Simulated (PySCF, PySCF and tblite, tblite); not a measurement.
# C₄H₈Se₂: a path driven as ring inversion, and NMR exchange

Aim: the barrier and rate of ring inversion in C₄H₈Se₂ (`C1C[Se]CC[Se]1`), and what it does to NMR lines.

Programs: PySCF 2.14.0 with density-fitted response routines of our own, and tblite 0.8.0. All values are computed, except where a source is named. Atoms count from 0 throughout.

## (1) The starting structure

14 atoms, charge 0, multiplicity 1; geometry from: force field or distance geometry start.

Bonds of the start (Å): C0–C1 1.53, C0–H6 1.11, C0–H7 1.11, C0–Se5 1.94, C1–H8 1.10, C1–H9 1.12, C1–Se2 1.95, C3–C4 1.54, C3–H10 1.10, C3–H11 1.12, C4–H12 1.11, C4–H13 1.12, C4–Se5 1.95, Se2–C3 1.93.

## (2) GFN2-xTB relaxation, start minimum

Job settings and geometry (Å):

```
{"job": {"xc": "GFN2-xTB", "basis": "xTB", "kind": "relax"}, "charge": 0, "multiplicity": 1}
C     -1.290800    -0.960500     0.137300
C     -1.524200     0.553200     0.038000
Se    -0.211200     1.377100    -1.145400
C      1.297700     0.964800    -0.006400
C      1.517200    -0.550800     0.100000
Se     0.214500    -1.381700     1.286400
H     -1.146100    -1.388800    -0.876400
H     -2.194800    -1.423400     0.588200
H     -2.526000     0.738400    -0.365900
H     -1.468500     1.011900     1.059600
H      2.197000     1.425900    -0.445300
H      1.142100     1.388300     1.014700
H      2.524900    -0.740700     0.517400
H      1.467600    -1.014200    -0.917600
```

Started as:

```sh
OMP_NUM_THREADS=1 python ens_run.py task.json out
```

The driver reads the study from task.json and runs its stages one after another.

Log:

```text
step      E/eV     max force
  0    -516.26582    1.058
  1    -516.33632    0.462
  2    -516.36157    0.284
  3    -516.36782    0.237
  4    -516.37994    0.177
  5    -516.38298    0.095
  6    -516.38431    0.075
  7    -516.38515    0.064
  8    -516.38610    0.076
  9    -516.38692    0.078
 10    -516.38783    0.096
 11    -516.38887    0.081
 12    -516.39004    0.079
 13    -516.39113    0.080
 14    -516.39215    0.075
 15    -516.39325    0.090
 16    -516.39430    0.095
 17    -516.39491    0.075
 18    -516.39513    0.034
 19    -516.39520    0.020
 20    -516.39526    0.018
 21    -516.39532    0.023
 22    -516.39535    0.016
 23    -516.39537    0.008
 24    -516.39538    0.008
 25    -516.39538    0.006
 26    -516.39538    0.004
 27    -516.39538    0.002
```

Gain 0.130 eV; displacement 0.06 Å root mean square.

## (3) Relaxed scan, ring torsion 0 driven

Job settings and geometry (Å):

```
{"job": {"xc": "GFN2-xTB", "basis": "xTB", "coordinate": [["t", [5, 0, 1, 2], 1.0]], "kind": "drive"}, "charge": 0, "multiplicity": 1}
C     -1.346266    -0.957968     0.138342
C     -1.563939     0.535120     0.046149
Se    -0.226990     1.443206    -1.084326
C      1.345863     0.957863     0.002050
C      1.564041    -0.535125     0.094664
Se     0.226718    -1.443742     1.224407
H     -1.213758    -1.405579    -0.849264
H     -2.194140    -1.435599     0.635030
H     -2.527115     0.750657    -0.422363
H     -1.533809     1.005968     1.031383
H      2.193758     1.435519    -0.494520
H      1.213086     1.405669     0.989534
H      2.526880    -0.750265     0.564116
H      1.534994    -1.006196    -0.890492
```

Log:

```text
point  coordinate     E/eV
  0     59.500     -516.35400
  1     46.800     -516.25994
  2     33.800     -516.14261
  3     20.500     -516.03453
  4      7.000     -515.95710
  5     -6.500     -515.93046
  6    -20.100     -515.95610
  7    -33.500     -516.02630
  8    -46.700     -516.12043
  9    -59.600     -516.21655
 10    -72.200     -516.28556
```

The highest point is number 5, 9.8 kcal/mol above the first.

## (4) Relaxed scan, ring torsion 3 driven

Job settings and geometry (Å):

```
{"job": {"xc": "GFN2-xTB", "basis": "xTB", "coordinate": [["t", [2, 3, 4, 5], 1.0]], "kind": "drive"}, "charge": 0, "multiplicity": 1}
C     -1.313819    -0.730577     0.620664
C     -1.482116     0.317109    -0.452364
Se    -0.276105     1.865683    -0.195099
C      1.310288     0.856436     0.424368
C      1.495046    -0.443184    -0.320089
Se     0.280750    -1.866327     0.327433
H     -2.156153    -1.425996     0.616905
H     -1.237126    -0.280369     1.612998
H     -1.303716    -0.095753    -1.447863
H     -2.488908     0.739940    -0.424935
H      2.154317     1.526636     0.246601
H      1.214882     0.692753     1.500213
H      2.500189    -0.839957    -0.160688
H      1.335308    -0.317493    -1.393396
```

Log:

```text
point  coordinate     E/eV
  0    -65.700     -516.25539
  1    -52.200     -516.16301
  2    -38.500     -516.06009
  3    -24.500     -515.97464
  4    -10.400     -515.93308
  5      3.800     -515.94534
  6     17.900     -516.01676
  7     31.900     -516.12532
  8     45.500     -516.24906
  9     58.800     -516.35070
 10     71.700     -516.39527
```

The highest point is number 4, 7.4 kcal/mol above the first.

## (5) Nudged elastic band, leg 1

Job settings and geometry (Å):

```
{"job": {"xc": "GFN2-xTB", "basis": "xTB", "kind": "neb"}, "charge": 0, "multiplicity": 1}
C     -1.346266    -0.957968     0.138342
C     -1.563939     0.535120     0.046149
Se    -0.226990     1.443206    -1.084326
C      1.345863     0.957863     0.002050
C      1.564041    -0.535125     0.094664
Se     0.226718    -1.443742     1.224407
H     -1.213758    -1.405579    -0.849264
H     -2.194140    -1.435599     0.635030
H     -2.527115     0.750657    -0.422363
H     -1.533809     1.005968     1.031383
H      2.193758     1.435519    -0.494520
H      1.213086     1.405669     0.989534
H      2.526880    -0.750265     0.564116
H      1.534994    -1.006196    -0.890492
```

Log:

```text
image   E - E0 / eV
  0       0.0000
  1       0.1184
  2       0.3382
  3       0.4663
  4       0.3767
  5       0.1930
  6       0.0972
```

The highest point is number 3, 10.8 kcal/mol above the first.

## (6) Saddle search, leg 1

Job settings and geometry (Å):

```
{"job": {"xc": "GFN2-xTB", "basis": "xTB", "kind": "saddle"}, "charge": 0, "multiplicity": 1}
C     -1.398145    -0.898397     0.343777
C     -1.608385     0.465712    -0.297451
Se    -0.121946     1.733859    -0.736333
C      1.435543     0.943912     0.166982
C      1.641973    -0.499435    -0.216801
Se     0.399688    -1.689808     0.734408
H     -1.885848    -1.658426    -0.269836
H     -1.863045    -0.911552     1.331780
H     -2.085641     0.341237    -1.271359
H     -2.276647     1.055450     0.332805
H      2.270325     1.559326    -0.178930
H      1.324710     1.059595     1.246946
H      2.626972    -0.847004     0.106544
H      1.540447    -0.654469    -1.292533
```

Log:

```text
step      E/eV     max force
  0    -515.92907   0.0332
  1    -515.93099   0.0235
  2    -515.93103   0.0022
  3    -515.90695   0.4853
  4    -515.94347   0.1233
  5    -515.94812   0.0723
  6    -515.95207   0.1926
  7    -515.94933   0.0415
  8    -515.95423   0.0752
  9    -515.96023   0.0373
 10    -515.96900   0.0840
 11    -515.96379   0.0256
 12    -515.96896   0.0375
 13    -515.97439   0.0430
 14    -515.98001   0.0336
 15    -515.98783   0.0596
 16    -515.99563   0.0656
 17    -516.00313   0.0654
 18    -516.01237   0.0865
 19    -516.02069   0.0524
 20    -516.02721   0.1035
 21    -516.02398   0.0193
 22    -516.02773   0.0336
 23    -516.03086   0.0360
 24    -516.03342   0.0183
 25    -516.03579   0.0528
 26    -516.03459   0.0086
 27    -516.03591   0.0181
 28    -516.03695   0.0186
 29    -516.03774   0.0088
 30    -516.03833   0.0270
 31    -516.03806   0.0037
lowest wavenumbers (cm-1): -103.2 65.0 161.1 241.9 292.8 370.9
```

Point group C1; 1 imaginary mode, 103i cm⁻¹, carried by C0, Se5, C4, H7. Steps downhill from it reached both ends.

## (7) Nudged elastic band, leg 2

Job settings and geometry (Å):

```
{"job": {"xc": "GFN2-xTB", "basis": "xTB", "kind": "neb"}, "charge": 0, "multiplicity": 1}
C     -1.313819    -0.730577     0.620664
C     -1.482116     0.317109    -0.452364
Se    -0.276105     1.865683    -0.195099
C      1.310288     0.856436     0.424368
C      1.495046    -0.443184    -0.320089
Se     0.280750    -1.866327     0.327433
H     -2.156153    -1.425996     0.616905
H     -1.237126    -0.280369     1.612998
H     -1.303716    -0.095753    -1.447863
H     -2.488908     0.739940    -0.424935
H      2.154317     1.526636     0.246601
H      1.214882     0.692753     1.500213
H      2.500189    -0.839957    -0.160688
H      1.335308    -0.317493    -1.393396
```

Log:

```text
image   E - E0 / eV
  0       0.0000
  1       0.1091
  2       0.3012
  3       0.3656
  4       0.2098
  5      -0.0018
  6      -0.0972
```

The highest point is number 3, 8.4 kcal/mol above the first.

## (8) Saddle search, leg 2

Job settings and geometry (Å):

```
{"job": {"xc": "GFN2-xTB", "basis": "xTB", "kind": "saddle"}, "charge": 0, "multiplicity": 1}
C     -1.424394    -0.866213     0.403022
C     -1.622337     0.414588    -0.371130
Se    -0.424841     1.822880     0.289443
C      1.374055     0.962705     0.110993
C      1.589319    -0.523459    -0.141639
Se     0.114304    -1.870255    -0.287721
H     -2.272154    -1.542631     0.272197
H     -1.279390    -0.678563     1.469287
H     -1.457112     0.271761    -1.441506
H     -2.624192     0.819885    -0.213974
H      1.841461     1.536002    -0.691373
H      1.856813     1.240376     1.050740
H      2.221610    -0.935733     0.646251
H      2.106857    -0.651345    -1.094590
```

Log:

```text
step      E/eV     max force
  0    -515.93261   0.0394
  1    -515.93095   0.0353
  2    -515.93104   0.0064
  3    -515.93114   0.0049
  4    -515.93144   0.0124
  5    -515.93265   0.0457
  6    -515.93206   0.0088
  7    -515.93328   0.0269
  8    -515.93252   0.0051
  9    -515.93330   0.0096
 10    -515.93426   0.0122
 11    -515.93542   0.0102
 12    -515.93733   0.0203
 13    -515.93966   0.0265
 14    -515.94242   0.0311
 15    -515.94561   0.0330
 16    -515.94929   0.0222
 17    -515.95496   0.0496
 18    -515.95152   0.0190
 19    -515.95484   0.0253
 20    -515.95840   0.0292
 21    -515.96219   0.0259
 22    -515.96778   0.0412
 23    -515.97368   0.0485
 24    -515.97980   0.0508
 25    -515.98603   0.0498
 26    -515.99469   0.0483
 27    -516.00543   0.1143
 28    -515.99944   0.0302
 29    -516.00566   0.0446
 30    -516.01147   0.0450
 31    -516.01679   0.0294
 32    -516.02291   0.0595
 33    -516.01948   0.0191
 34    -516.02288   0.0251
 35    -516.02591   0.0250
 36    -516.02857   0.0155
 37    -516.03159   0.0334
 38    -516.03400   0.0357
 39    -516.03585   0.0307
 40    -516.03741   0.0452
 41    -516.03839   0.0224
 42    -516.03857   0.0109
 43    -516.03862   0.0042
 44    -516.03863   0.0010
lowest wavenumbers (cm-1): -101.5 62.9 160.6 242.6 292.6 370.9
```

Point group Cs; 1 imaginary mode, 102i cm⁻¹, carried by Se5, C4, C0, Se2. It was not shown to link both ends.

## (9) Saddle search, leg 2

Job settings and geometry (Å):

```
{"job": {"xc": "GFN2-xTB", "basis": "xTB", "kind": "saddle"}, "charge": 0, "multiplicity": 1}
C     -1.426448    -0.858046     0.414533
C     -1.624326     0.404003    -0.388414
Se    -0.422637     1.835713     0.216271
C      1.375549     0.958903     0.135510
C      1.594253    -0.517613    -0.161561
Se     0.127239    -1.877321    -0.224336
H     -2.266908    -1.544334     0.284057
H     -1.299163    -0.647227     1.478268
H     -1.465263     0.235998    -1.455388
H     -2.625594     0.814842    -0.237336
H      1.917636     1.550475    -0.604995
H      1.781372     1.195165     1.121332
H      2.292339    -0.923257     0.573597
H      2.041950    -0.627301    -1.151538
```

Log:

```text
step      E/eV     max force
  0    -515.93308   0.1032
  1    -515.93097   0.0304
  2    -515.93105   0.0051
  3    -515.93204   0.0446
  4    -515.93114   0.0090
  5    -515.93150   0.0111
  6    -515.93213   0.0090
  7    -515.93340   0.0269
  8    -515.93261   0.0062
  9    -515.93341   0.0100
 10    -515.93440   0.0122
 11    -515.93558   0.0102
 12    -515.93753   0.0204
 13    -515.93990   0.0269
 14    -515.94270   0.0311
 15    -515.94593   0.0337
 16    -515.94965   0.0233
 17    -515.95538   0.0494
 18    -515.95190   0.0192
 19    -515.95525   0.0253
 20    -515.95884   0.0301
 21    -515.96266   0.0258
 22    -515.96827   0.0410
 23    -515.97419   0.0481
 24    -515.98033   0.0506
 25    -515.98656   0.0493
 26    -515.99520   0.0488
 27    -516.00589   0.1143
 28    -515.99994   0.0302
 29    -516.00613   0.0452
 30    -516.01190   0.0450
 31    -516.01717   0.0296
 32    -516.02322   0.0595
 33    -516.01984   0.0191
 34    -516.02320   0.0243
 35    -516.02618   0.0248
 36    -516.02881   0.0153
 37    -516.03178   0.0336
 38    -516.03415   0.0350
 39    -516.03596   0.0307
 40    -516.03747   0.0456
 41    -516.03841   0.0203
 42    -516.03857   0.0106
 43    -516.03862   0.0037
lowest wavenumbers (cm-1): -101.0 64.5 160.8 242.9 292.6 370.9
```

Point group Cs; 1 imaginary mode, 101i cm⁻¹, carried by Se2, C3, C1, Se5. Steps downhill from it reached both ends.

## (10) Shieldings, start: PBE0/pcSseg-1

Job settings and geometry (Å):

```
{"job": {"kind": "nmr", "xc": "PBE0", "basis": "pcSseg-1", "pop": false}, "charge": 0, "multiplicity": 1}
C     -1.346266    -0.957968     0.138342
C     -1.563939     0.535120     0.046149
Se    -0.226990     1.443206    -1.084326
C      1.345863     0.957863     0.002050
C      1.564041    -0.535125     0.094664
Se     0.226718    -1.443742     1.224407
H     -1.213758    -1.405579    -0.849264
H     -2.194140    -1.435599     0.635030
H     -2.527115     0.750657    -0.422363
H     -1.533809     1.005968     1.031383
H      2.193758     1.435519    -0.494520
H      1.213086     1.405669     0.989534
H      2.526880    -0.750265     0.564116
H      1.534994    -1.006196    -0.890492
```

Log:

```text
coarse grid: 55160 points
cycle   1  E = -4959.0222623263  dE = -1.483e+00  |g| = 9.387e-01  |ddm| = 3.692e+00
cycle   2  E = -4959.0311345993  dE = -8.872e-03  |g| = 5.589e-01  |ddm| = 4.587e-01
cycle   3  E = -4959.0483395712  dE = -1.720e-02  |g| = 1.842e-01  |ddm| = 3.946e-01
cycle   4  E = -4959.0543530651  dE = -6.013e-03  |g| = 5.381e-02  |ddm| = 2.206e-01
cycle   5  E = -4959.0551519837  dE = -7.989e-04  |g| = 5.810e-03  |ddm| = 5.288e-02
cycle   6  E = -4959.0551586816  dE = -6.698e-06  |g| = 1.042e-03  |ddm| = 9.065e-03
final grid: 113960 points
cycle   7  E = -4959.0551764809  dE = -4.358e-08  |g| = 1.212e-03  |ddm| = 3.670e-03
cycle   8  E = -4959.0551763515  dE =  1.295e-07  |g| = 1.587e-03  |ddm| = 3.191e-03
cycle   9  E = -4959.0551767730  dE = -4.215e-07  |g| = 1.686e-04  |ddm| = 1.607e-03
cycle  10  E = -4959.0551767800  dE = -6.981e-09  |g| = 3.799e-05  |ddm| = 1.933e-04
cycle  11  E = -4959.0551767804  dE = -4.020e-10  |g| = 1.413e-06  |ddm| = 4.313e-05
converged SCF energy = -4959.0551767804

GIAO shielding tensors (ppm)
atom      isotropic    diamagn.    paramagn.     s11        s22        s33       span
  0 C      151.208     245.415     -94.207    138.956    154.548    160.119     21.162
  1 C      151.186     245.546     -94.360    138.911    154.555    160.092     21.180
  2 Se    1503.989    2997.312   -1493.323   1133.050   1595.740   1783.178    650.128
  3 C      151.207     245.537     -94.330    138.974    154.553    160.093     21.120
  4 C      151.193     245.414     -94.221    138.949    154.528    160.103     21.153
  5 Se    1503.863    2997.162   -1493.299   1133.289   1595.350   1782.951    649.662
  6 H       28.316      28.792      -0.476     23.551     27.107     34.290     10.739
  7 H       29.046      28.521       0.525     22.745     27.104     37.290     14.545
  8 H       29.045      28.602       0.443     22.740     27.107     37.287     14.547
  9 H       28.315      28.860      -0.545     23.551     27.110     34.285     10.734
 10 H       29.046      28.601       0.445     22.743     27.105     37.289     14.545
 11 H       28.317      28.858      -0.542     23.549     27.109     34.292     10.743
 12 H       29.045      28.521       0.524     22.741     27.107     37.288     14.548
 13 H       28.314      28.793      -0.479     23.547     27.109     34.287     10.740
```

Wall time 43 s (1 thread of Arm Neoverse N1, shared host); peak memory 1 GiB.

Key values: HOMO -6.19 eV, LUMO 0.35 eV; dipole 0.00 D.

## (11) Shieldings, saddle of leg 1: PBE0/pcSseg-1

Job settings and geometry (Å):

```
{"job": {"kind": "nmr", "xc": "PBE0", "basis": "pcSseg-1", "pop": false}, "charge": 0, "multiplicity": 1}
C     -1.453115    -0.913176     0.337120
C     -1.544544     0.578836     0.100969
Se    -0.256968     1.292721    -1.204553
C      1.243001     1.062370     0.048320
C      1.720296    -0.365031     0.174079
Se     0.330839    -1.800840     0.162526
H     -2.053167    -1.456910    -0.394931
H     -1.817105    -1.154683     1.338431
H     -2.538685     0.832060    -0.272875
H     -1.363195     1.141797     1.019995
H      2.058913     1.691444    -0.313754
H      0.891564     1.457859     1.004441
H      2.288985    -0.492451     1.098263
H      2.355522    -0.633508    -0.672195
```

Log:

```text
coarse grid: 55160 points
cycle   1  E = -4959.0074254880  dE = -1.501e+00  |g| = 9.349e-01  |ddm| = 3.698e+00
cycle   2  E = -4959.0203419045  dE = -1.292e-02  |g| = 5.363e-01  |ddm| = 4.961e-01
cycle   3  E = -4959.0354492855  dE = -1.511e-02  |g| = 1.612e-01  |ddm| = 3.426e-01
cycle   4  E = -4959.0393806162  dE = -3.931e-03  |g| = 5.443e-02  |ddm| = 2.013e-01
cycle   5  E = -4959.0402243583  dE = -8.437e-04  |g| = 5.203e-03  |ddm| = 5.822e-02
cycle   6  E = -4959.0402298595  dE = -5.501e-06  |g| = 1.019e-03  |ddm| = 7.986e-03
final grid: 113960 points
cycle   7  E = -4959.0402328892  dE = -3.382e-08  |g| = 1.170e-03  |ddm| = 3.597e-03
cycle   8  E = -4959.0402327831  dE =  1.062e-07  |g| = 1.485e-03  |ddm| = 3.080e-03
cycle   9  E = -4959.0402331726  dE = -3.895e-07  |g| = 1.473e-04  |ddm| = 1.570e-03
cycle  10  E = -4959.0402331775  dE = -4.961e-09  |g| = 3.487e-05  |ddm| = 1.613e-04
cycle  11  E = -4959.0402331779  dE = -3.438e-10  |g| = 3.481e-06  |ddm| = 4.063e-05
converged SCF energy = -4959.0402331779

GIAO shielding tensors (ppm)
atom      isotropic    diamagn.    paramagn.     s11        s22        s33       span
  0 C      153.767     244.038     -90.271    117.120    164.805    179.377     62.257
  1 C      151.410     245.630     -94.220    136.937    143.485    173.808     36.871
  2 Se    1589.531    2997.629   -1408.098   1318.019   1648.378   1802.195    484.176
  3 C      151.030     245.848     -94.818    139.514    140.909    172.667     33.153
  4 C      152.412     244.319     -91.907    119.055    162.137    176.045     56.990
  5 Se    1620.153    2995.469   -1375.316   1537.617   1585.729   1737.113    199.496
  6 H       28.521      28.616      -0.095     22.009     27.340     36.214     14.205
  7 H       28.107      28.263      -0.156     20.577     27.093     36.651     16.074
  8 H       28.580      28.421       0.159     22.141     26.834     36.764     14.623
  9 H       29.071      29.599      -0.528     22.701     27.995     36.515     13.814
 10 H       28.556      28.473       0.084     22.194     26.757     36.718     14.525
 11 H       29.251      29.743      -0.492     23.402     27.891     36.461     13.059
 12 H       28.127      28.270      -0.143     20.724     26.920     36.737     16.013
 13 H       28.463      28.716      -0.253     22.328     27.123     35.937     13.609
```

Wall time 53 s (1 thread of Arm Neoverse N1, shared host); peak memory 0.85 GiB.

This run: HOMO -5.79 eV, LUMO 0.20 eV; dipole 1.69 D.

Orbitals, density, ELF and potential are computed afterwards from the orbital file.

Frontier orbitals at PBE0/pcSseg-1, with the share of their density that lies nearest to each atom:

| orbital | energy (eV) | lies on |
| --- | --- | --- |
| HOMO | -5.79 | Se5 61 %; Se2 23 % |
| LUMO | 0.20 | Se2 38 %; Se5 14 %; C1 13 % |

ELF in a plane through or near 7 of the atoms.

Values, 10 rows by 14 columns:
```
0.00 0.00 0.00 0.00 0.00 0.00 0.00 0.00 0.00 0.00 0.00 0.00 0.00 0.00
0.00 0.00 0.00 0.00 0.00 0.02 0.31 0.50 0.15 0.00 0.00 0.00 0.00 0.00
0.00 0.00 0.00 0.14 0.04 0.08 0.68 0.83 0.44 0.03 0.04 0.03 0.00 0.00
0.00 0.00 0.60 1.00 0.98 0.47 0.57 0.55 0.52 0.59 0.99 0.98 0.09 0.00
0.00 0.00 0.13 0.87 0.86 0.11 0.75 0.39 0.68 0.23 0.94 0.82 0.03 0.00
0.00 0.00 0.02 0.24 0.56 0.73 0.23 0.06 0.57 0.66 0.42 0.08 0.00 0.00
0.00 0.00 0.07 0.59 0.75 0.64 0.65 0.26 0.85 0.48 0.90 0.56 0.02 0.00
0.00 0.00 0.01 0.04 0.06 0.26 0.23 0.60 0.47 0.09 0.13 0.06 0.00 0.00
0.00 0.00 0.00 0.00 0.01 0.24 0.79 0.85 0.59 0.06 0.00 0.00 0.00 0.00
0.00 0.00 0.00 0.00 0.00 0.02 0.18 0.25 0.09 0.00 0.00 0.00 0.00 0.00
```
The map spans 9.9 Å across and 9.0 Å up, centred on the molecule. Atoms in the plane (x, y in Å): C0 (1.6, -0.8), C1 (1.4, 0.7), C3 (-1.4, 0.8), C4 (-1.6, -0.7), Se5 (0.0, -1.9), H8 (2.4, 1.2), H10 (-2.3, 1.3).

On the surface of density 0.002 e/bohr³ the electrostatic potential runs from -1.33 V near Se5 to 1.00 V near H11.

(Part 1 of 2 ends here.)
